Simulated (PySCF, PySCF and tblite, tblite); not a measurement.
# C5H7N3O: conformers and averaged spectra, part 3 of 3

PySCF and tblite. Atoms count from 0.

## 9. Boltzmann average: properties at KT2/pcSseg-1 in methanol

Job settings and geometry (Å):

```
{"job": {"study": "conf", "smiles": "[H]/N=C\\c1nc(CC)no1", "search": {"seed": 340, "n_embed": 90, "ff_keep": 18, "window": 3.0, "nmax": 5, "temps": [220, 260, 298.15, 340, 380], "t_ref": 298.15, "order": 0.002}, "level": {"nmr": {"xc": "KT2", "basis": "pcSseg-1", "solvent": "methanol"}, "sp": {"xc": "B3LYP", "basis": "def2-SVP", "solvent": "methanol"}, "j": {"xc": "B3LYP", "basis": {"default": "6-31G*", "H": "pcJ-1"}, "nuclei": ["H", "F", "P", "Si", "B"]}}, "kind": "conf"}, "charge": 0, "multiplicity": 1}
C     -2.300395    -0.293696    -0.933479
C     -1.684938    -0.901926     0.327376
C     -0.438833    -0.189530     0.688841
N     -0.297496     0.546368     1.759627
O      0.966802     1.028861     1.706718
C      1.516393     0.544137     0.584181
C      2.889804     0.869848     0.214413
N      3.486767     0.462193    -0.811318
N      0.686321    -0.213513    -0.077311
H     -2.570454     0.745507    -0.760589
H     -1.590018    -0.337764    -1.755342
H     -3.195259    -0.843684    -1.211763
H     -2.377103    -0.833699     1.166482
H     -1.441630    -1.950158     0.143005
H      3.415926     1.522567     0.903421
H      2.926516    -0.146568    -1.408238
```

What it wrote:

```text
conformer  sym    E(xTB)   E(DFT)   G(298.15 K)  weight  dipole/D
    1     C1      0.000    0.000    0.000   0.6020    2.087
    2     C1      0.742    0.196    0.245   0.3980    2.117

mean shielding (ppm) by class
class atoms           220 K      260 K   298.15 K      340 K      380 K
  0 C  0            168.856    168.859     168.86    168.862    168.863
  1 C  1            161.535    161.534    161.533    161.532    161.531
  2 C  2             17.097     17.086     17.078     17.072     17.068
  3 N  3            -94.142    -94.129     -94.12    -94.112    -94.107
  4 O  4            -62.912    -62.839     -62.79    -62.751    -62.723
  5 C  5             19.119     19.142     19.158     19.171      19.18
  6 C  6             38.445     38.424     38.411     38.399     38.392
  7 N  7            -74.497    -74.519    -74.533    -74.545    -74.553
  8 N  8              3.034       2.97      2.927      2.893      2.868
  9 H  9,10,11       30.154     30.154     30.154     30.155     30.155
 10 H  12,13          28.48      28.48     28.481     28.481     28.481
 11 H  14             23.11     23.109     23.109     23.108     23.108
 12 H  15            19.501       19.5       19.5     19.499     19.499
```

It took 2.2 min on 1 thread of Arm Neoverse V2, shared host. This counts the runs that the step sums up.

The search (ETKDG and KDG, MMFF94s, GFN2-xTB) embedded 90 structures, kept 2 distinct ones after the force field and 2 after xTB; 2 were carried on (window 3.0 kcal/mol at the search's own energies). Energies: B3LYP/def2-SVP in methanol with D3(BJ).

The conformers at 298 K:

```
no.  group  mirror pair  ΔE xTB  ΔE DFT    ΔG  weight (%)  μ (D)  C0–C1–C2–N3 (°)  O4–C5–C6–N7 (°)     A, B, C (GHz)
  1     C1          yes    0.00    0.00  0.00        60.2   2.09              113              180  3.60, 1.06, 0.87
  2     C1          yes    0.74    0.20  0.24        39.8   2.12             -114                0  5.04, 0.94, 0.84
```

Energies in kcal/mol. ΔG holds xTB vibrations and rotation, symmetry numbers and mirror pairs.

Weights (%) by temperature:

```
no.  220 K  260 K  298 K  340 K  380 K
  1   61.9   60.9   60.2   59.7   59.3
  2   38.1   39.1   39.8   40.3   40.7
```

Other ways of weighting, at the same temperature:

```
                      scheme    1   2  mean μ (D)
             DFT free energy   60  40        2.10
DFT energy, symmetry counted   58  42        2.10
            DFT energy alone   58  42        2.10
xTB energy, symmetry counted   78  22        2.09
             xTB free energy   79  21        2.09
       lowest conformer only  100   0        2.09
               equal weights   50  50        2.10
```

Shifts against references run at the same level (13C TMS 186.5, 1H TMS 31.60 ppm of shielding), by class of atoms, at 298 K:

```
       atoms                          environment      no. 1      no. 2    average
          C2              carbon bonded to C, 2 N      168.9      170.0      169.4
          C5             carbon bonded to C, N, O      168.2      165.9      167.3
          C6             carbon bonded to C, N, H      147.2      149.3      148.0
          C1            carbon bonded to 2 C, 2 H       24.9       25.0       24.9
          C0              carbon bonded to C, 3 H       17.7       17.4       17.6
         H15   hydrogen on a nitrogen bonded to C      12.07      12.14      12.10
         H14  hydrogen on a carbon bonded to C, N       8.45       8.55       8.49
    H12, H13   hydrogen on a carbon bonded to 2 C       3.12       3.10       3.12
H9, H10, H11     hydrogen on a carbon bonded to C       1.45       1.43       1.44
          N3              nitrogen bonded to C, O  -94.7 (σ)  -93.3 (σ)  -94.1 (σ)
          N7              nitrogen bonded to C, H  -73.7 (σ)  -75.8 (σ)  -74.5 (σ)
          N8               nitrogen bonded to 2 C    5.5 (σ)   -0.9 (σ)    2.9 (σ)
          O4                oxygen bonded to C, N  -65.7 (σ)  -58.4 (σ)  -62.8 (σ)
```

Couplings (Hz, B3LYP/6-31G*+pcJ-1; one pair named for each class), from conformers that hold 100 % of the weight:

```
   pair  bonds  no. 1  no. 2  average
 H9–H10      2  -13.8  -13.8    -13.8
H12–H13      2  -13.3  -13.4    -13.3
H14–H15      3   27.2   27.4     27.3
 H9–H12      3    7.8    7.8      7.8
```

Effective distances for nuclear Overhauser effects, ⟨r⁻⁶⟩^(−1/6) over all pairs of two classes (Å): H9···H12 2.61; H14···H15 2.90.

## 10. Shieldings, conformer 1: revPBE/pcSseg-1 in methanol

Job settings and geometry (Å):

```
{"job": {"xc": "revPBE", "basis": "pcSseg-1", "solvent": "methanol", "scf": {"conv": 1e-07}, "kind": "nmr", "pop": false}, "charge": 0, "multiplicity": 1}
C     -2.300395    -0.293696    -0.933479
C     -1.684938    -0.901926     0.327376
C     -0.438833    -0.189530     0.688841
N     -0.297496     0.546368     1.759627
O      0.966802     1.028861     1.706718
C      1.516393     0.544137     0.584181
C      2.889804     0.869848     0.214413
N      3.486767     0.462193    -0.811318
N      0.686321    -0.213513    -0.077311
H     -2.570454     0.745507    -0.760589
H     -1.590018    -0.337764    -1.755342
H     -3.195259    -0.843684    -1.211763
H     -2.377103    -0.833699     1.166482
H     -1.441630    -1.950158     0.143005
H      3.415926     1.522567     0.903421
H      2.926516    -0.146568    -1.408238
```

What it wrote:

```text
final grid: 137832 points
cycle   1  E = -433.9257007301  dE =  1.391e+00  |g| = 6.628e-01  |ddm| = 3.857e+00
cycle   2  E = -433.7059410785  dE =  2.198e-01  |g| = 1.195e+00  |ddm| = 1.533e+00
cycle   3  E = -434.0091659438  dE = -3.032e-01  |g| = 2.361e-01  |ddm| = 1.037e+00
cycle   4  E = -434.0207424601  dE = -1.158e-02  |g| = 8.832e-02  |ddm| = 2.258e-01
cycle   5  E = -434.0223274452  dE = -1.585e-03  |g| = 2.883e-02  |ddm| = 7.710e-02
cycle   6  E = -434.0224781534  dE = -1.507e-04  |g| = 9.620e-03  |ddm| = 2.503e-02
cycle   7  E = -434.0224962894  dE = -1.814e-05  |g| = 2.986e-03  |ddm| = 9.174e-03
cycle   8  E = -434.0224976759  dE = -1.386e-06  |g| = 1.543e-03  |ddm| = 3.063e-03
cycle   9  E = -434.0224982105  dE = -5.346e-07  |g| = 1.833e-04  |ddm| = 1.240e-03
cycle  10  E = -434.0224982179  dE = -7.401e-09  |g| = 4.044e-05  |ddm| = 1.872e-04
converged SCF energy = -434.0224982179

GIAO shielding tensors (ppm)
atom      isotropic    diamagn.    paramagn.     s11        s22        s33       span
  0 C      165.672     246.886     -81.214    155.544    159.213    182.259     26.715
  1 C      157.697     246.761     -89.065    143.989    161.236    167.865     23.877
  2 C        8.087     257.196    -249.109    -67.939      0.376     91.823    159.762
  3 N     -108.298     327.075    -435.373   -287.582    -84.862     47.549    335.131
  4 O      -78.398     404.895    -483.293   -215.822   -113.850     94.477    310.299
  5 C       10.364     263.148    -252.784    -52.435     13.639     69.889    122.324
  6 C       28.626     247.156    -218.530    -67.488     30.875    122.490    189.978
  7 N      -94.493     327.864    -422.357   -425.527   -114.325    256.372    681.899
  8 N      -10.475     332.800    -343.274   -175.646    -72.083    216.305    391.952
  9 H       30.573      30.196       0.378     26.678     28.995     36.047      9.369
 10 H       30.137      31.366      -1.229     25.352     29.630     35.429     10.077
 11 H       30.164      27.427       2.736     26.205     27.210     37.077     10.872
 12 H       28.578      28.943      -0.365     24.121     27.617     33.997      9.876
 13 H       28.684      29.800      -1.116     25.189     26.740     34.122      8.933
 14 H       23.024      25.542      -2.518     20.215     22.684     26.174      5.959
 15 H       19.224      38.034     -18.810      9.627     21.903     26.141     16.514
```

Wall time 21 s (1 thread of Arm Neoverse V2, shared host); peak memory 0.97 GiB.

In short: HOMO -6.63 eV, LUMO -3.01 eV; dipole 2.23 D.

## 11. Shieldings, conformer 2: revPBE/pcSseg-1 in methanol

Job settings and geometry (Å):

```
{"job": {"xc": "revPBE", "basis": "pcSseg-1", "solvent": "methanol", "scf": {"conv": 1e-07}, "kind": "nmr", "pop": false}, "charge": 0, "multiplicity": 1}
C     -2.535146    -0.206016    -0.940600
C     -1.877615    -0.108024     0.436390
C     -0.405966    -0.210163     0.314115
N      0.301961    -1.201087     0.788470
O      1.584229    -0.926631     0.453516
C      1.565705     0.237418    -0.217367
C      2.796848     0.830814    -0.729449
N      3.957318     0.365652    -0.620031
N      0.359566     0.715504    -0.327353
H     -2.152694     0.574976    -1.592981
H     -2.326684    -1.172688    -1.393228
H     -3.611557    -0.091323    -0.846677
H     -2.119209     0.857438     0.885544
H     -2.225981    -0.907668     1.090075
H      2.656902     1.770142    -1.253269
H      4.024725    -0.519399    -0.117010
```

What it wrote:

```text
final grid: 137832 points
cycle   1  E = -433.9256182333  dE =  1.390e+00  |g| = 6.631e-01  |ddm| = 3.853e+00
cycle   2  E = -433.7118410526  dE =  2.138e-01  |g| = 1.187e+00  |ddm| = 1.525e+00
cycle   3  E = -434.0092119384  dE = -2.974e-01  |g| = 2.327e-01  |ddm| = 1.019e+00
cycle   4  E = -434.0203835537  dE = -1.117e-02  |g| = 8.764e-02  |ddm| = 2.215e-01
cycle   5  E = -434.0219737965  dE = -1.590e-03  |g| = 2.754e-02  |ddm| = 7.817e-02
cycle   6  E = -434.0221154419  dE = -1.416e-04  |g| = 9.527e-03  |ddm| = 2.554e-02
cycle   7  E = -434.0221347827  dE = -1.934e-05  |g| = 2.729e-03  |ddm| = 9.150e-03
cycle   8  E = -434.0221360163  dE = -1.234e-06  |g| = 1.495e-03  |ddm| = 2.771e-03
cycle   9  E = -434.0221364589  dE = -4.426e-07  |g| = 2.003e-04  |ddm| = 1.113e-03
cycle  10  E = -434.0221364667  dE = -7.889e-09  |g| = 6.683e-05  |ddm| = 2.069e-04
converged SCF energy = -434.0221364667

GIAO shielding tensors (ppm)
atom      isotropic    diamagn.    paramagn.     s11        s22        s33       span
  0 C      165.893     246.178     -80.285    155.901    159.511    182.265     26.364
  1 C      157.573     246.609     -89.036    143.839    161.186    167.693     23.854
  2 C        7.068     258.694    -251.627    -69.089      0.548     89.744    158.833
  3 N     -107.285     328.100    -435.385   -289.352    -92.105     59.601    348.954
  4 O      -71.379     405.028    -476.407   -202.353   -120.683    108.898    311.252
  5 C       12.596     261.325    -248.728    -49.662     13.045     74.406    124.069
  6 C       26.423     247.561    -221.138    -76.610     38.958    116.919    193.529
  7 N      -96.258     321.928    -418.186   -432.215   -114.223    257.663    689.879
  8 N      -16.602     333.357    -349.959   -191.665    -60.091    201.950    393.614
  9 H       30.155      30.374      -0.219     25.437     29.544     35.482     10.045
 10 H       30.593      29.751       0.842     26.710     28.978     36.092      9.382
 11 H       30.188      26.819       3.369     26.228     27.284     37.052     10.824
 12 H       28.709      29.693      -0.984     25.186     26.753     34.187      9.001
 13 H       28.589      29.451      -0.862     24.157     27.619     33.992      9.835
 14 H       22.926      27.387      -4.461     19.828     22.399     26.551      6.723
 15 H       19.170      35.634     -16.464      9.205     22.205     26.101     16.896
```

It took 21 s on 1 thread of Arm Neoverse V2, shared host; peak memory 0.97 GiB.

This run: HOMO -6.64 eV, LUMO -3.01 eV; dipole 2.38 D.

## 12. Boltzmann average: properties at revPBE/pcSseg-1 in methanol

Job settings and geometry (Å):

```
{"job": {"study": "conf", "smiles": "[H]/N=C\\c1nc(CC)no1", "search": {"seed": 340, "n_embed": 90, "ff_keep": 18, "window": 3.0, "nmax": 5, "temps": [220, 260, 298.15, 340, 380], "t_ref": 298.15, "order": 0.002}, "level": {"nmr": {"xc": "revPBE", "basis": "pcSseg-1", "solvent": "methanol", "scf": {"conv": 1e-07}}, "change": "revPBE/pcSseg-1; solvent methanol; conv 1e-07", "top": 4}, "kind": "conf"}, "charge": 0, "multiplicity": 1}
C     -2.300395    -0.293696    -0.933479
C     -1.684938    -0.901926     0.327376
C     -0.438833    -0.189530     0.688841
N     -0.297496     0.546368     1.759627
O      0.966802     1.028861     1.706718
C      1.516393     0.544137     0.584181
C      2.889804     0.869848     0.214413
N      3.486767     0.462193    -0.811318
N      0.686321    -0.213513    -0.077311
H     -2.570454     0.745507    -0.760589
H     -1.590018    -0.337764    -1.755342
H     -3.195259    -0.843684    -1.211763
H     -2.377103    -0.833699     1.166482
H     -1.441630    -1.950158     0.143005
H      3.415926     1.522567     0.903421
H      2.926516    -0.146568    -1.408238
```

What it wrote:

```text
conformer  sym    E(xTB)   E(DFT)   G(298.15 K)  weight  dipole/D
    1     C1      0.000    0.000    0.000   0.6484    2.227
    2     C1      0.742    0.313    0.363   0.3516    2.376

mean shielding (ppm) by class
class atoms           220 K      260 K   298.15 K      340 K      380 K
  0 C  0            165.743    165.747     165.75    165.752    165.754
  1 C  1            157.657    157.655    157.653    157.652    157.651
  2 C  2               7.76      7.742      7.728      7.717      7.709
  3 N  3           -107.974   -107.955   -107.942   -107.931   -107.923
  4 O  4            -76.151    -76.021     -75.93    -75.855    -75.799
  5 C  5             11.079      11.12     11.149     11.173     11.191
  6 C  6              27.92      27.88     27.851     27.827      27.81
  7 N  7            -95.059    -95.091    -95.114    -95.133    -95.147
  8 N  8            -12.437     -12.55    -12.629    -12.695    -12.744
  9 H  9,10,11       30.298     30.298     30.299     30.299     30.299
 10 H  12,13         28.637     28.637     28.637     28.638     28.638
 11 H  14            22.993     22.991      22.99     22.988     22.988
 12 H  15            19.206     19.205     19.205     19.204     19.204
```

Wall time 42 s (1 thread of Arm Neoverse V2, shared host). This counts the runs that the step sums up.

Against the first level, at 298 K (shieldings, ppm; largest changes first):

```
atoms  KT2/pcSseg-1 in methanol  revPBE/pcSseg-1 in methanol  change
   N7                     -74.5                        -95.1   -20.6
   N8                       2.9                        -12.6   -15.6
   N3                     -94.1                       -107.9   -13.8
   O4                     -62.8                        -75.9   -13.1
   C6                      38.4                         27.9   -10.6
   C2                      17.1                          7.7    -9.3
   C5                      19.2                         11.1    -8.0
   C1                     161.5                        157.7    -3.9
   C0                     168.9                        165.8    -3.1
  H15                     19.50                        19.20   -0.30
```

Weights: from B3LYP/def2-SVP in methanol energies 1: 60 %, 2: 40 %; from revPBE/pcSseg-1 in methanol energies 1: 65 %, 2: 35 % (with a dispersion term where the level has one and the same thermal terms, so they don't follow from the SCF energies alone). Times: 2.2 min and 42 s.

## 13. Summary of results

This closing draws on all 3 parts.

| quantity | value |
| --- | --- |
| conformers | 2; the first in weight is no. 1 (C1), 60 % at 298 K |
| root-mean-square dipole | 2.10 D |
| averaged 13C shifts (KT2/pcSseg-1 in methanol) | 169.4, 167.3, 148.0, 24.9, 17.6 ppm |
| averaged 1H shifts (KT2/pcSseg-1 in methanol) | 12.10, 8.49, 3.12, 1.44 ppm |

**Reading.** At 298 K conformer 1 holds 60 % of the ensemble (62 % at 220 K, 59 % at 380 K). Among conformers over 5 %, C5 differs by 2.3 ppm, while the average moves by 0.1 ppm from 220 to 380 K. Protons on O, N, S or Se exchange and bind to solvent, so their values hold for the lone molecule only. Going from KT2/pcSseg-1 in methanol to revPBE/pcSseg-1 in methanol moves N7 most, by 20.6 ppm of raw shielding; the energies behind both averages, dispersion terms included where typed, rank the same conformer first.
